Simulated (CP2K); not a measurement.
# CH4GeS (SMILES [CH3][Ge][SH]): IPEA1-xTB, part 2 of 2

CP2K 2026.2. Earlier steps stand in the parts before.

## Step 3: The distorted shape, same level

job.inp

```
&GLOBAL
  PROJECT_NAME job
  RUN_TYPE ENERGY_FORCE
  PRINT_LEVEL MEDIUM
&END

&FORCE_EVAL
  METHOD QUICKSTEP
  &DFT
    &QS
      METHOD XTB
      EPS_DEFAULT 1.0E-10
      &XTB
        GFN_TYPE TBLITE
        &TBLITE
          METHOD IPEA1
        &END
        CHECK_ATOMIC_CHARGES F
      &END
    &END
    &POISSON
      PERIODIC NONE
      POISSON_SOLVER ANALYTIC
    &END
    &SCF
      SCF_GUESS ATOMIC
      EPS_SCF 1.0E-07
      MAX_SCF 150
      ADDED_MOS 4
      &DIAGONALIZATION
        ALGORITHM STANDARD
      &END
      &MIXING
        METHOD DIRECT_P_MIXING
        ALPHA 0.4
      &END
      &SMEAR ON
        METHOD FERMI_DIRAC
        ELECTRONIC_TEMPERATURE [K] 300
      &END
    &END
    &PRINT
      &MOMENTS
        PERIODIC F
        REFERENCE COM
        MAX_MOMENT 1
      &END
      &MO ON
        ENERGIES T
        OCCUPATION_NUMBERS T
        NDIGITS 6
        &EACH
          QS_SCF 0
        &END
        ADD_LAST NUMERIC
      &END
      &HIRSHFELD OFF
      &END
    &END
  &END
  &SUBSYS
    &CELL
      ABC 15.9 15.2 14.2
      PERIODIC NONE
    &END
    &COORD
      C     -0.873258     0.687116    -0.233889
      Ge     0.220026    -0.053034     1.210437
      S      1.565685    -1.376858    -0.152256
      H     -1.322829    -0.146294    -0.820117
      H     -0.318263     1.159102    -1.001756
      H     -1.617907     1.338403     0.213061
      H      2.283795    -1.837446     0.819317
    &END
    &TOPOLOGY
      &CENTER_COORDINATES
      &END
    &END
  &END
  &PRINT
    &FORCES ON
    &END
  &END
&END
```

Launch:

```console
$ OMP_NUM_THREADS=1 cp2k.psmp -i job.inp -o job.out
```

The program printed:

```text
CP2K| version string:                                       CP2K version 2026.2
 CP2K| Input file name                                                   job.inp

 GLOBAL| Basis set file name                                           BASIS_SET
 GLOBAL| Potential file name                                           POTENTIAL
 GLOBAL| Coordinate file name                                      __STD_INPUT__
 GLOBAL| Method name                                                        CP2K
 GLOBAL| Project name                                                        job
 GLOBAL| Run type                                                   ENERGY_FORCE
 GLOBAL| FFT library                                                       FFTW3
 GLOBAL| Diagonalization library                                       ScaLAPACK
 GLOBAL| Global print level                                               MEDIUM
 GLOBAL| Total number of message passing processes                             1
 GLOBAL| Number of threads for this process                                    1
 GLOBAL| CPU model name                                 Intel(R) Xeon(R) 6975P-C

 CELL| Volume [angstrom^3]:                                          3431.856000
 CELL| Vector a [angstrom]:      15.900     0.000     0.000   |a| =    15.900000
 CELL| Vector b [angstrom]:       0.000    15.200     0.000   |b| =    15.200000
 CELL| Vector c [angstrom]:       0.000     0.000    14.200   |c| =    14.200000
 CELL| Angle (b,c), alpha [degree]:                                    90.000000
 CELL| Angle (a,c), beta  [degree]:                                    90.000000
 CELL| Angle (a,b), gamma [degree]:                                    90.000000
 CELL| Numerically orthorhombic:                                             YES
 CELL| Periodicity                                                          NONE

 GENERATE|  Preliminary Number of Bonds generated:                             0
 GENERATE|  Achieved consistency in connectivity generation.

                  #####   #####        #     #   #     #       #
                 #     # #     #      #    ##### #     #   # #####  ####
                 #     # #           #       #   ###   #       #   #    #
                 #     #  #####     #        #   #  #  #   #   #   ######
                 #   # #       #   #         #   #   # #   #   #   #
                 #    #  #     #  #          #   #  #  # # #   #    #   #
                  #### #  #####  #           #   ###   ##  #   #     ###

                                   IPEA1-xTB
                                 Version 0.0

 xTB| Parameter file                                             xTB1_parameters
 xTB| Basis expansion STO-NG                                                   6
 xTB| Basis expansion STO-NG for Hydrogen                                      4
 xTB| Repulsive pair potential accuracy                               0.1000E-09
 xTB| Repulsive enhancement factor                                      0.000000
 xTB| Halogen interaction potential                                            T
 xTB| Halogen interaction potential cutoff radius                         20.000
 xTB| Nonbonded interactions                                                   F
 xTB| vdW potential type:                                              DFTD3(BJ)
 xTB| D3 Dispersion: Parameter                                         dftd3.dat
 xTB| Huckel constants ks kp kd                        1.850     2.250     2.000
 xTB| Huckel constants ksp k2sh                                  2.080     2.850
 xTB| Mataga-Nishimoto exponent                                            2.000
 xTB| Repulsion potential exponent                                         1.500
 xTB| Coordination number scaling kcn(s) kcn(p) kc     0.006    -0.003    -0.005
 xTB| Electronegativity scaling                                           -0.007
 xTB| Halogen potential scaling kxr kx2                          1.300     0.440
 xTB| SCC mixer:                                                       AUTO
 xTB| tblite accuracy:                                                 1.000E+00
 xTB| tblite SCC mixer damping:                                            0.400
 xTB| tblite SCC mixer iterations:                                           250
 xTB| tblite SCC mixer memory:                                               250
 xTB| tblite SCC mixer solver:                                         GVD
 xTB| tblite SCC mixer omega0:                                         1.000E-02
 xTB| tblite SCC mixer min weight:                                     1.000E+00
 xTB| tblite SCC mixer max weight:                                     1.000E+05
 xTB| tblite SCC mixer weight factor:                                  1.000E-02

 ATOMIC KIND INFORMATION

  1. Atomic kind: C                                     Number of atoms:       1

     Orbital Basis Set                                                 C _STO-9G

       Number of orbital shell sets:                                           3
       Number of orbital shells:                                               3
       Number of primitive Cartesian functions:                               21
       Number of Cartesian basis functions:                                    5
       Number of spherical basis functions:                                    5
       Norm type:                                                              3

     AE Potential information for                                         Carbon
       Gaussian exponent of the core charge distribution:               3.373250
       Electronic configuration (s p d ...):                       2   2   0   0

[... 107 lines left out ...]
 Extrapolation method: initial_guess

 Number of electrons:                                                         18
 Number of occupied orbitals:                                                  9
 Number of molecular orbitals:                                                31

 Number of orbital functions:                                                 31
 Number of independent orbital functions:                                     31

 SCF WAVEFUNCTION OPTIMIZATION

  Step     Update method      Time    Convergence         Total energy    Change
  ------------------------------------------------------------------------------
     1 TBLite/Diag 0.40E+00    0.0     0.61609160       -10.1870686210 -1.02E+01
     2 TBLite/Diag 0.40E+00    0.0     0.68172547       -10.2818726282 -9.48E-02
     3 TBLite/Diag 0.40E+00    0.0     0.34914711       -10.6021812189 -3.20E-01
     4 TBLite/Diag 0.40E+00    0.0     0.02215152       -10.6044005542 -2.22E-03
     5 TBLite/Diag 0.40E+00    0.0     0.00388307       -10.6043621878  3.84E-05
     6 TBLite/Diag 0.40E+00    0.0     0.01821388       -10.6045734372 -2.11E-04
     7 TBLite/Diag 0.40E+00    0.0     0.00734839       -10.6046816823 -1.08E-04
     8 TBLite/Diag 0.40E+00    0.0     0.00084702       -10.6046825307 -8.48E-07
     9 TBLite/Diag 0.40E+00    0.0     0.00029907       -10.6046827882 -2.57E-07
    10 TBLite/Diag 0.40E+00    0.0     0.00002872       -10.6046827912 -3.00E-09
    11 TBLite/Diag 0.40E+00    0.0     0.00001853       -10.6046827917 -4.67E-10
    12 TBLite/Diag 0.40E+00    0.0     0.00000282       -10.6046827917 -4.31E-11
    13 TBLite/Diag 0.40E+00    0.0     0.00000091       -10.6046827917 -4.61E-12
    14 TBLite/Diag 0.40E+00    0.0     0.00000029       -10.6046827917 -2.82E-13
    15 TBLite/Diag 0.40E+00    0.0     2.4750E-09       -10.6046827917 -8.88E-15

  *** SCF run converged in    15 steps ***

  Core Hamiltonian energy:                                    -10.72610778910791
  Repulsive potential energy:                                   0.11448103707808
  Electrostatic energy:                                         0.00912195680061
  Self-consistent dispersion energy:                            0.00000000000000
  Non-self consistent dispersion energy:                       -0.00217799647352
  Correction for halogen bonding:                               0.00000000000000
  Electronic entropic energy:                                  -0.00000000000000
  Fermi energy:                                                -0.33665420003147

  Total energy:                                               -10.60468279170273
  Total energy (extrapolated to T->0):                        -10.60468279170273

 MULLIKEN POPULATION ANALYSIS

  # Atom   Element   Kind        Atomic population                    Net charge
       1     C          1                 4.094965                     -0.094965
       2     Ge         2                 4.063054                     -0.063054
       3     S          3                 6.148659                     -0.148659
       4     H          4                 0.935709                      0.064291
       5     H          4                 0.933269                      0.066731
       6     H          4                 0.957344                      0.042656
       7     H          4                 0.867001                      0.132999
 # Total charge                          18.000000                     -0.000000

 TB_DIPOLE| Dipole type                                             non-periodic
 TB_DIPOLE| Ref. Point [Bohr]      15.25045225      14.21947540      14.46312149
 TB_DIPOLE| Moment [a.u.]          -0.06661966       0.04427771      -0.06235168
 TB_DIPOLE| Moment [Debye]         -0.16933026       0.11254271      -0.15848214
 TB_DIPOLE| Derivative [a.u.]       0.00000000       0.00000000       0.00000000

 MO| EIGENVALUES AND OCCUPATION NUMBERS
 MO|
 MO|  Index      Eigenvalue [a.u.]        Eigenvalue [eV]             Occupation
 MO|      1              -0.905477             -24.639270               2.000000
 MO|      2              -0.750733             -20.428495               2.000000
 MO|      3              -0.555650             -15.120016               2.000000
[... 27 lines of this table left out ...]
 MO|     31               6.204865             168.842953               0.000000
 MO| Sum:                                                              18.000000
 MO| E(Fermi):           -0.336654 a.u.         -9.160827 eV
 MO| Band gap:            0.103854 a.u.          2.826003 eV

 ENERGY| Total FORCE_EVAL ( QS ) energy [hartree]            -10.604682791702734

 FORCES| Atomic forces [hartree/bohr]
 FORCES|   Atom     x               y               z               |f|
 FORCES|      1 -1.02957288E-02 -3.10799943E-02  1.05157352E-02   3.43882067E-02
 FORCES|      2  3.83142236E-02 -3.42739672E-02 -1.81974527E-02   5.45328511E-02
 FORCES|      3 -3.45482162E-02  3.22150354E-02  1.92861009E-02   5.10229501E-02
[... 4 lines of this table left out ...]
 FORCES| Sum    -1.56125113E-17  7.80625564E-17  8.67361738E-17
 FORCES| Total atomic force                                       1.17731377E-16

 MEMORY| Estimated peak process memory [MiB]                                 193

 -------------------------------------------------------------------------------
 ----                             MULTIGRID INFO                            ----
 -------------------------------------------------------------------------------
 total grid count     :          4160              cutoff [a.u.]            1.00

 -------------------------------------------------------------------------------
 -                                                                             -
 -                                T I M I N G                                  -
 -                                                                             -
 -------------------------------------------------------------------------------
 SUBROUTINE                       CALLS  ASD         SELF TIME        TOTAL TIME
                                MAXIMUM       AVERAGE  MAXIMUM  AVERAGE  MAXIMUM
 CP2K                                 1  1.0    0.003    0.003    0.031    0.031
 qs_forces                            1  2.0    0.000    0.000    0.022    0.022
 qs_energies                          1  3.0    0.000    0.000    0.020    0.020
 scf_env_do_scf                       1  4.0    0.000    0.000    0.017    0.017
 scf_env_do_scf_inner_loop           15  5.0    0.001    0.001    0.017    0.017
 qs_scf_new_mos                      15  6.0    0.000    0.000    0.014    0.014
 cp_dbcsr_plus_fm_fm_t               17  7.9    0.000    0.000    0.008    0.008
 calculate_dm_sparse                 16  7.0    0.000    0.000    0.007    0.007
 dbcsr_multiply_generic              17  8.9    0.000    0.000    0.006    0.006
 qs_init_subsys                       1  2.0    0.002    0.002    0.005    0.005
 eigensolver                         16  7.0    0.000    0.000    0.004    0.004
 copy_dbcsr_to_fm                    31  7.4    0.000    0.000    0.003    0.003
 make_m2s                            34  9.9    0.000    0.000    0.003    0.003
 dbcsr_complete_redistribute         65  9.2    0.001    0.001    0.003    0.003
 cp_fm_syevd                         16  8.0    0.000    0.000    0.003    0.003
 -------------------------------------------------------------------------------

 -------------------------------------------------------------------------------
```

Run time: 0.88 s. Hardware: 1 thread of Intel Xeon 6975P-C (Granite Rapids), shared host; peak memory 0.19 GiB.

## Step 4: What came out

The summary covers parts 1 to 2.

At IPEA1-xTB:

| quantity | value |
| --- | --- |
| first shape: total energy | -10.61585 Eh |
| first shape: dipole moment (from atomic charges alone) | 0.30 D |
| first shape: HOMO energy | -11.10 eV |
| first shape: LUMO energy | -8.22 eV |
| first shape: HOMO–LUMO gap | 2.88 eV |
| first shape: largest force on an atom | 1.634 eV/Å |
| distorted shape: total energy | -10.60468 Eh |
| distorted shape: dipole moment (from atomic charges alone) | 0.26 D |
| distorted shape: HOMO energy | -11.09 eV |
| distorted shape: LUMO energy | -8.26 eV |
| distorted shape: HOMO–LUMO gap | 2.83 eV |
| distorted shape: largest force on an atom | 2.804 eV/Å |
| energy change with the atoms displaced | 0.304 eV |

With the atoms displaced the energy rises by 0.30 eV (29.3 kJ/mol). The first shape isn't relaxed at this level, so the change isn't measured from a minimum. The largest force (first shape) is 1.63 eV/Å: the shape isn't a stationary point for this species at this level. The dipole (first shape) comes from point charges on the atoms alone, without atomic dipoles, so it is partial. The dipole (distorted shape) comes from point charges on the atoms alone, without atomic dipoles, so it is partial.
